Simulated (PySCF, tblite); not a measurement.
# C7H7N: Lewis adducts, NMR shifts

Aim: compute the Lewis adducts, NMR shifts of C7H7N (`N=Cc1ccccc1`).

Computed with tblite 0.8.0 and PySCF 2.14.0 and routines of our own; the level stands in each step. Atoms count from 0.

## Step 1: The system as given

15 atoms, charge 0, multiplicity 1; geometry from: start built from the parent or by distance geometry.

## Step 2: Relaxing the molecule with GFN2-xTB

What the job is given:

```
{"job": {"kind": "relax", "xc": "GFN2-xTB", "basis": "xTB"}, "charge": 0, "multiplicity": 1}
N      2.982600     0.522100     0.365000
C      2.012100    -0.284000     0.667600
C      0.658200    -0.147800     0.253800
C      0.205000     0.910200    -0.570800
C     -1.132100     0.974800    -0.921100
C     -2.057300     0.019300    -0.522900
C     -1.592000    -1.001600     0.275900
C     -0.248300    -1.077200     0.670400
H      2.804800     1.355700    -0.232400
H      2.256200    -1.142200     1.323300
H      0.883600     1.655900    -0.902900
H     -1.445700     1.797000    -1.561500
H     -3.088100     0.122600    -0.815800
H     -2.256900    -1.780800     0.631500
H      0.009000    -1.908000     1.296100
```

Command:

```console
$ OMP_NUM_THREADS=1 python redox_run.py task.json out
```

This one command runs all jobs of the session in turn.

Output:

```text
step      E/eV     max force
  0    -582.84178    3.208
  1    -582.95353    2.582
  2    -583.01465    0.664
  3    -583.04008    0.425
  4    -583.05532    0.345
  5    -583.05801    0.191
  6    -583.06020    0.172
  7    -583.06181    0.131
  8    -583.06293    0.072
  9    -583.06360    0.046
 10    -583.06395    0.043
 11    -583.06411    0.034
 12    -583.06419    0.024
 13    -583.06424    0.016
 14    -583.06429    0.021
 15    -583.06436    0.029
 16    -583.06444    0.022
 17    -583.06451    0.022
 18    -583.06457    0.020
 19    -583.06461    0.017
 20    -583.06466    0.016
 21    -583.06469    0.011
 22    -583.06470    0.007
```

Relaxation path:

```tsv
step	energy from step 0 (eV)	largest force (eV/Å)
0	0.0000	3.2079
1	-0.1118	2.5821
2	-0.1729	0.6637
3	-0.1983	0.4253
4	-0.2135	0.3453
5	-0.2162	0.1909
6	-0.2184	0.1719
7	-0.2200	0.1307
8	-0.2212	0.0718
9	-0.2218	0.0461
10	-0.2222	0.0434
11	-0.2223	0.0338
12	-0.2224	0.0239
13	-0.2225	0.0162
14	-0.2225	0.0208
15	-0.2226	0.0289
16	-0.2227	0.0223
17	-0.2227	0.0216
18	-0.2228	0.0203
19	-0.2228	0.0169
20	-0.2229	0.0156
21	-0.2229	0.0112
22	-0.2229	0.0073
```

Distances of close pairs at the start and the end, largest changes first:

```tsv
bond	before (Å)	after (Å)	change (Å)
C1–C2	1.422	1.468	+0.045
N0–C1	1.297	1.259	-0.038
C2–C7	1.363	1.395	+0.032
N0–H8	1.041	1.020	-0.021
C2–C3	1.416	1.395	-0.021
C6–C7	1.402	1.382	-0.021
C3–H10	1.062	1.082	+0.020
C1–H9	1.107	1.088	-0.019
```

The end geometry stands in the next job.

## Step 3: Harmonic vibrations with GFN2-xTB

What the job is given:

```
{"job": {"kind": "ir", "xc": "GFN2-xTB", "basis": "xTB"}, "charge": 0, "multiplicity": 1}
N      3.019951     0.497588     0.394410
C      2.040513    -0.247456     0.659937
C      0.638353    -0.133005     0.241977
C      0.190774     0.910850    -0.567838
C     -1.136535     0.989755    -0.941993
C     -2.037376     0.027616    -0.514139
C     -1.606030    -1.014637     0.291103
C     -0.278802    -1.094974     0.666087
H      2.808088     1.299503    -0.198888
H      2.261005    -1.104706     1.293285
H      0.885595     1.666595    -0.908267
H     -1.471424     1.803117    -1.569061
H     -3.074260     0.089149    -0.809285
H     -2.307420    -1.764697     0.626173
H      0.058741    -1.908718     1.292674
```

Output:

```text
mode    cm-1     km/mol
  1      44.2      0.03
  2     184.3      1.97
  3     234.5      2.95
  4     364.0      0.01
  5     416.9      1.54
  6     434.6      0.82
  7     577.5      4.55
  8     591.8      1.46
  9     648.2      1.06
 10     711.9     58.73
 11     805.8      4.05
 12     807.2      2.95
 13     869.5      0.04
 14     901.8      0.03
 15     927.1      0.00
 16     933.5      0.04
 17     985.2      0.57
 18    1072.4     38.18
 19    1082.5      0.75
 20    1119.9     10.06
 21    1174.4     72.75
 22    1182.7      2.43
 23    1196.0      2.38
 24    1221.8     19.15
 25    1282.1     13.22
 26    1325.7     13.40
 27    1364.8     47.97
 28    1435.5      1.69
 29    1469.4      8.07
 30    1582.6      3.64
 31    1593.9     17.62
 32    1704.1    201.40
 33    2987.3     49.19
 34    3061.8     16.77
 35    3070.4     14.19
 36    3079.0      2.50
 37    3084.4     81.16
 38    3094.9     45.87
 39    3310.1     21.38
ZPE 310.634  H(298)-E 331.155  G(298)-E 229.340 kJ/mol  S 341.49 J/(mol K)
```

The strongest bands and the atoms that carry them (share of the mass-weighted mode):

```tsv
cm⁻¹	km/mol	atoms
712	58.7	H12 16 %, H11 13 %, H14 13 %, H13 13 %
1072	38.2	H9 49 %, H8 43 %
1174	72.8	H8 36 %, H9 19 %, H14 12 %
1365	48.0	H9 55 %, H8 16 %
1704	201.4	C1 58 %, N0 38 %
2987	49.2	H9 93 %
3084	81.2	H13 43 %, H11 35 %, H14 10 %
3095	45.9	H12 54 %, H13 19 %, H11 16 %
```

## Step 4: Relaxing the molecule at PBE0-D3(BJ)/ma-def2-SVP

Settings changed since step 3:

```diff
@@ -1,2 +1,2 @@
-{"job": {"kind": "ir", "xc": "GFN2-xTB", "basis": "xTB"}, "charge": 0, "multiplicity": 1}
+{"job": {"xc": "PBE0", "basis": "ma-def2-SVP", "d3": "d3bj", "grid": 1, "kind": "geom"}, "charge": 0, "multiplicity": 1}
 N      3.019951     0.497588     0.394410
```

Output:

```text
step   0  E = -325.09086561  max force = 0.019023
step   1  E = -325.09267375  max force = 0.001332
step   2  E = -325.09268202  max force = 0.000118
optimisation converged
```

Run time: 23 s. Hardware: 1 thread of Intel Xeon 6975P-C, shared host.

The steps of the relaxation:

```tsv
step	energy from step 0 (eV)	largest force component (eV/Å)
0	0.0000	0.9782
1	-0.0492	0.0685
2	-0.0494	0.0061
```

Distances of close pairs at the start and the end, largest changes first:

```tsv
bond	before (Å)	after (Å)	change (Å)
C1–H9	1.088	1.104	+0.015
C5–H12	1.080	1.093	+0.013
C7–H14	1.081	1.094	+0.013
C6–H13	1.080	1.092	+0.012
C4–H11	1.080	1.092	+0.012
C3–H10	1.082	1.094	+0.012
C1–C2	1.468	1.479	+0.012
C6–C7	1.382	1.393	+0.012
```

The final coordinates are the input of the step that follows.

```tsv
at the end point	value
point group (found at 0.08 Å tolerance)	Cs
rotational constants (GHz, main isotopes)	5.211, 1.550, 1.195
dipole moment (D)	3.21
```

## Step 5: Single point (C₇H₇N): wB97X-D3(BJ)/ma-def2-SVP

Geometry: PBE0-D3(BJ)/ma-def2-SVP.

What the job is given:

```
{"job": {"kind": "sp", "xc": "wB97X", "basis": "ma-def2-SVP", "d3": "d3bj", "grid": 2}, "charge": 0, "multiplicity": 1}
N      3.048354     0.496314     0.408042
C      2.057382    -0.253816     0.672287
C      0.647754    -0.126072     0.241691
C      0.197820     0.920297    -0.575934
C     -1.137830     0.997296    -0.954207
C     -2.046815     0.028607    -0.521077
C     -1.612078    -1.016704     0.292092
C     -0.272939    -1.090998     0.669443
H      2.776378     1.283709    -0.189703
H      2.256636    -1.130346     1.312382
H      0.897369     1.686021    -0.922735
H     -1.476202     1.817790    -1.591219
H     -3.096020     0.091394    -0.819426
H     -2.318573    -1.776788     0.633482
H      0.071621    -1.909959     1.307203
```

Output:

```text
coarse grid: 13008 points
cycle   1  E = -325.5295259980  dE =  1.636e+00  |g| = 4.165e-01  |ddm| = 9.289e+00
cycle   2  E = -325.5412422291  dE = -1.172e-02  |g| = 4.419e-01  |ddm| = 4.473e+00
cycle   3  E = -325.5817484510  dE = -4.051e-02  |g| = 5.269e-02  |ddm| = 1.913e+00
cycle   4  E = -325.5826925830  dE = -9.441e-04  |g| = 1.991e-02  |ddm| = 3.126e-01
cycle   5  E = -325.5828093209  dE = -1.167e-04  |g| = 7.515e-03  |ddm| = 7.716e-02
cycle   6  E = -325.5828281648  dE = -1.884e-05  |g| = 2.028e-03  |ddm| = 4.261e-02
cycle   7  E = -325.5828307841  dE = -2.619e-06  |g| = 9.957e-04  |ddm| = 2.869e-02
final grid: 127056 points
cycle   8  E = -325.6154144590  dE = -1.585e-05  |g| = 2.154e-03  |ddm| = 1.012e-01
cycle   9  E = -325.6154153003  dE = -8.412e-07  |g| = 1.498e-03  |ddm| = 1.581e-02
cycle  10  E = -325.6154158371  dE = -5.368e-07  |g| = 2.660e-04  |ddm| = 3.557e-03
cycle  11  E = -325.6154158542  dE = -1.713e-08  |g| = 1.884e-04  |ddm| = 1.796e-03
cycle  12  E = -325.6154158639  dE = -9.735e-09  |g| = 3.020e-05  |ddm| = 5.374e-04
converged SCF energy = -325.6154158639
```

Run time: 6.6 s. Hardware: 1 thread of Intel Xeon 6975P-C, shared host.

## Step 6: Geometry optimisation with GFN2-xTB

This step treats C₇H₈N−, `[NH-]Cc1ccccc1`.

What the job is given:

```
{"job": {"kind": "relax", "xc": "GFN2-xTB", "basis": "xTB"}, "charge": -1, "multiplicity": 1}
N      3.064600     0.490200     0.402800
C      2.046700    -0.245200     0.649300
C      0.665200    -0.133700     0.244900
C      0.195300     0.934900    -0.596500
C     -1.141100     0.993500    -0.942900
C     -2.057800     0.026900    -0.529900
C     -1.611700    -1.010900     0.281100
C     -0.261500    -1.082000     0.674500
H      2.785400     1.276900    -0.190900
H      2.247300    -1.133000     1.317700
H      0.890500     1.682100    -0.929600
H     -1.484700     1.811100    -1.591300
H     -3.107200     0.093700    -0.802800
H     -2.311200    -1.778700     0.624600
H      0.064100    -1.893000     1.307700
H      1.775300     0.378700     1.554600
```

Output:

```text
step      E/eV     max force
  0    -599.37991    7.877
  1    -600.10575    3.872
  2    -600.40672    2.255
  3    -600.66794    1.600
  4    -600.77471    0.826
  5    -600.83567    0.704
  6    -600.86220    0.492
  7    -600.87676    0.401
  8    -600.88539    0.304
  9    -600.89194    0.237
 10    -600.89576    0.168
 11    -600.89885    0.143
 12    -600.90187    0.135
 13    -600.90411    0.100
 14    -600.90542    0.079
 15    -600.90636    0.079
 16    -600.90737    0.081
 17    -600.90845    0.095
 18    -600.90922    0.069
 19    -600.90964    0.053
 20    -600.90997    0.051
 21    -600.91034    0.070
 22    -600.91074    0.062
 23    -600.91109    0.071
 24    -600.91141    0.068
 25    -600.91172    0.048
 26    -600.91203    0.049
 27    -600.91229    0.049
 28    -600.91254    0.045
 29    -600.91285    0.053
 30    -600.91332    0.081
 31    -600.91393    0.077
 32    -600.91450    0.045
 33    -600.91494    0.052
 34    -600.91538    0.067
 35    -600.91596    0.093
 36    -600.91669    0.083
 37    -600.91751    0.075
 38    -600.91836    0.090
 39    -600.91919    0.086
 40    -600.91977    0.163
 41    -600.92070    0.080
 42    -600.92145    0.065
 43    -600.92195    0.065
 44    -600.92246    0.083
 45    -600.92312    0.070
 46    -600.92380    0.081
 47    -600.92448    0.083
 48    -600.92495    0.120
 49    -600.92608    0.142
 50    -600.92719    0.096
 51    -600.92825    0.082
 52    -600.92852    0.060
 53    -600.92881    0.041
 54    -600.92935    0.034
 55    -600.92948    0.039
 56    -600.92969    0.040
 57    -600.92984    0.047
 58    -600.93002    0.044
 59    -600.93024    0.048
 60    -600.93048    0.044
 61    -600.93070    0.038
 62    -600.93088    0.037
 63    -600.93102    0.029
 64    -600.93113    0.033
 65    -600.93121    0.027
 66    -600.93129    0.025
 67    -600.93135    0.019
 68    -600.93141    0.020
 69    -600.93148    0.027
 70    -600.93161    0.046
 71    -600.93190    0.061
 72    -600.93277    0.121
 73    -600.92427    0.527
 74    -600.93406    0.158
 75    -600.93505    0.123
 76    -600.93805    0.173
 77    -600.93985    0.106
 78    -600.94107    0.085
 79    -600.94211    0.095
 80    -600.94302    0.089
 81    -600.94410    0.096
 82    -600.94500    0.076
 83    -600.94576    0.088
 84    -600.94667    0.082
 85    -600.94777    0.097
 86    -600.94902    0.095
 87    -600.95031    0.144
 88    -600.95238    0.129
 89    -600.95472    0.203
 90    -600.95831    0.164
 91    -600.95984    0.361
 92    -600.96547    0.151
 93    -600.96935    0.330
 94    -600.97213    0.508
 95    -600.97887    0.168
 96    -600.98487    0.507
 97    -600.99480    0.374
 98    -601.00432    0.301
 99    -601.00465    0.903
100    -601.02244    0.488
101    -601.03632    0.253
102    -601.04145    0.817
103    -601.05887    0.428
104    -601.07339    0.251
105    -601.09421    0.433
106    -601.10873    0.230
107    -601.12017    0.456
108    -601.13039    0.259
109    -601.13775    0.284
110    -601.14367    0.330
111    -601.14892    0.306
112    -601.15517    0.169
113    -601.16184    0.186
114    -601.16765    0.214
115    -601.17157    0.146
116    -601.17474    0.144
117    -601.17763    0.139
118    -601.18048    0.099
119    -601.18365    0.109
120    -601.18567    0.147
121    -601.18772    0.125
122    -601.19042    0.147
123    -601.19300    0.125
124    -601.19520    0.132
125    -601.19714    0.133
126    -601.19897    0.092
127    -601.20017    0.092
128    -601.20088    0.063
129    -601.20148    0.056
130    -601.20209    0.049
131    -601.20263    0.045
132    -601.20305    0.037
133    -601.20343    0.036
134    -601.20369    0.035
135    -601.20383    0.033
136    -601.20392    0.025
137    -601.20399    0.022
138    -601.20406    0.023
139    -601.20412    0.018
140    -601.20416    0.010
141    -601.20417    0.007
```

Along the way: (not every step is listed)

```tsv
step	energy from step 0 (eV)	largest force (eV/Å)
0	0.0000	7.8769
1	-0.7258	3.8718
2	-1.0268	2.2547
3	-1.2880	1.5997
4	-1.3948	0.8255
5	-1.4558	0.7037
6	-1.4823	0.4918
7	-1.4968	0.4013
8	-1.5055	0.3040
20	-1.5301	0.0511
32	-1.5346	0.0451
44	-1.5426	0.0830
56	-1.5498	0.0400
68	-1.5515	0.0197
80	-1.5631	0.0891
92	-1.5856	0.1506
104	-1.6935	0.2513
116	-1.7948	0.1436
128	-1.8210	0.0633
136	-1.8240	0.0251
137	-1.8241	0.0216
138	-1.8242	0.0232
139	-1.8242	0.0177
140	-1.8243	0.0104
141	-1.8243	0.0073
```

Distances of close pairs at the start and the end, largest changes first:

```tsv
bond	before (Å)	after (Å)	change (Å)
N0–C1	1.280	1.419	+0.139
C1–C2	1.444	1.493	+0.049
C6–C7	1.408	1.374	-0.034
C2–C3	1.439	1.409	-0.030
C1–H9	1.129	1.102	-0.027
C2–C7	1.394	1.412	+0.018
C4–H11	1.099	1.087	-0.012
C3–H10	1.074	1.083	+0.010
```

The end geometry stands in the next job.

## Step 7: Vibrational analysis with GFN2-xTB

What the job is given:

```
{"job": {"kind": "ir", "xc": "GFN2-xTB", "basis": "xTB"}, "charge": -1, "multiplicity": 1}
N      2.178964     1.041842     1.174646
C      2.157856    -0.212515     0.512111
C      0.733078    -0.230839     0.067820
C      0.317037     0.429124    -1.105032
C     -1.012286     0.636795    -1.380388
C     -2.003589     0.178487    -0.511874
C     -1.615921    -0.493132     0.643692
C     -0.286627    -0.707623     0.919675
H      1.684406     0.942609     2.069196
H      2.849631    -0.183182    -0.345421
H      1.075320     0.788277    -1.790511
H     -1.302028     1.142240    -2.297605
H     -3.052649     0.331362    -0.737760
H     -2.376889    -0.876582     1.318763
H     -0.004182    -1.250766     1.816204
H      2.417245    -1.124708     1.119597
```

Output:

```text
mode    cm-1     km/mol
  1     128.4     31.68
  2     134.5      8.49
  3     245.8    121.91
  4     307.4      3.31
  5     365.5      0.32
  6     415.8     46.73
  7     480.1     78.01
  8     510.9      2.87
  9     589.0      0.10
 10     625.3      3.24
 11     711.4      8.75
 12     791.6     18.08
 13     806.5     10.80
 14     843.1      0.68
 15     896.7      0.68
 16     899.8      0.10
 17     945.0     16.37
 18     966.3     10.56
 19    1067.7     15.52
 20    1073.3     80.15
 21    1099.5     21.25
 22    1134.3      4.21
 23    1178.8      0.38
 24    1201.7     14.30
 25    1242.1     15.48
 26    1268.8     12.69
 27    1297.6      0.45
 28    1361.6     22.28
 29    1377.8     39.78
 30    1447.5     21.84
 31    1459.4     11.48
 32    1481.9     62.34
 33    1498.8      0.89
 34    1606.5    184.57
 35    2474.5    518.18
 36    2821.9    228.65
 37    2977.3     90.14
 38    2984.1     99.30
 39    3005.9    213.72
 40    3020.3    254.78
 41    3035.8     77.54
 42    3202.9    241.19
ZPE 328.873  H(298)-E 350.365  G(298)-E 247.141 kJ/mol  S 346.22 J/(mol K)
```

The strongest bands and the atoms that carry them (share of the mass-weighted mode):

```tsv
cm⁻¹	km/mol	atoms
246	121.9	N0 39 %, C1 12 %, C7 12 %, C3 11 %
1606	184.6	C4 22 %, C7 21 %, C6 20 %, C3 20 %
2474	518.2	H15 94 %
2822	228.7	H9 93 %
2984	99.3	H11 83 %
3006	213.7	H14 74 %, H12 14 %
3020	254.8	H12 58 %, H10 16 %
3203	241.2	H8 93 %
```

## Step 8: Optimising the geometry at PBE0-D3(BJ)/ma-def2-SVP

This step treats C7H8N−, `[NH-]Cc1ccccc1`.

Settings changed since step 7:

```diff
@@ -1,2 +1,2 @@
-{"job": {"kind": "ir", "xc": "GFN2-xTB", "basis": "xTB"}, "charge": -1, "multiplicity": 1}
+{"job": {"xc": "PBE0", "basis": "ma-def2-SVP", "d3": "d3bj", "grid": 1, "kind": "geom"}, "charge": -1, "multiplicity": 1}
 N      2.178964     1.041842     1.174646
```

Output:

```text
step   0  E = -325.66567434  max force = 0.013688
step   1  E = -325.67165955  max force = 0.006721
step   2  E = -325.67270983  max force = 0.004408
step   3  E = -325.67317141  max force = 0.002301
step   4  E = -325.67338133  max force = 0.001390
step   5  E = -325.67347809  max force = 0.000728
step   6  E = -325.67350482  max force = 0.000434
step   7  E = -325.67350964  max force = 0.000158
optimisation converged
```

Run time: 69 s. Hardware: 1 thread of Intel Xeon 6975P-C, shared host.

Relaxation path:

```tsv
step	energy from step 0 (eV)	largest force component (eV/Å)
0	0.0000	0.7039
1	-0.1629	0.3456
2	-0.1914	0.2267
3	-0.2040	0.1183
4	-0.2097	0.0715
5	-0.2124	0.0374
6	-0.2131	0.0223
7	-0.2132	0.0081
```

Close pairs (by a distance rule), those that changed most:

```tsv
bond	before (Å)	after (Å)	change (Å)
C6–C7	1.374	1.401	+0.026
C1–C2	1.493	1.518	+0.025
C3–C4	1.373	1.391	+0.018
C1–H9	1.102	1.114	+0.011
C3–H10	1.083	1.095	+0.011
C5–H12	1.084	1.095	+0.011
C1–H15	1.126	1.137	+0.011
C7–H14	1.086	1.096	+0.011
```

The final coordinates are the input of the step that follows.

```tsv
at the end point	value
point group (found at 0.08 Å tolerance)	C1
rotational constants (GHz, main isotopes)	4.686, 1.528, 1.245
```

[end of part 1 of 4]
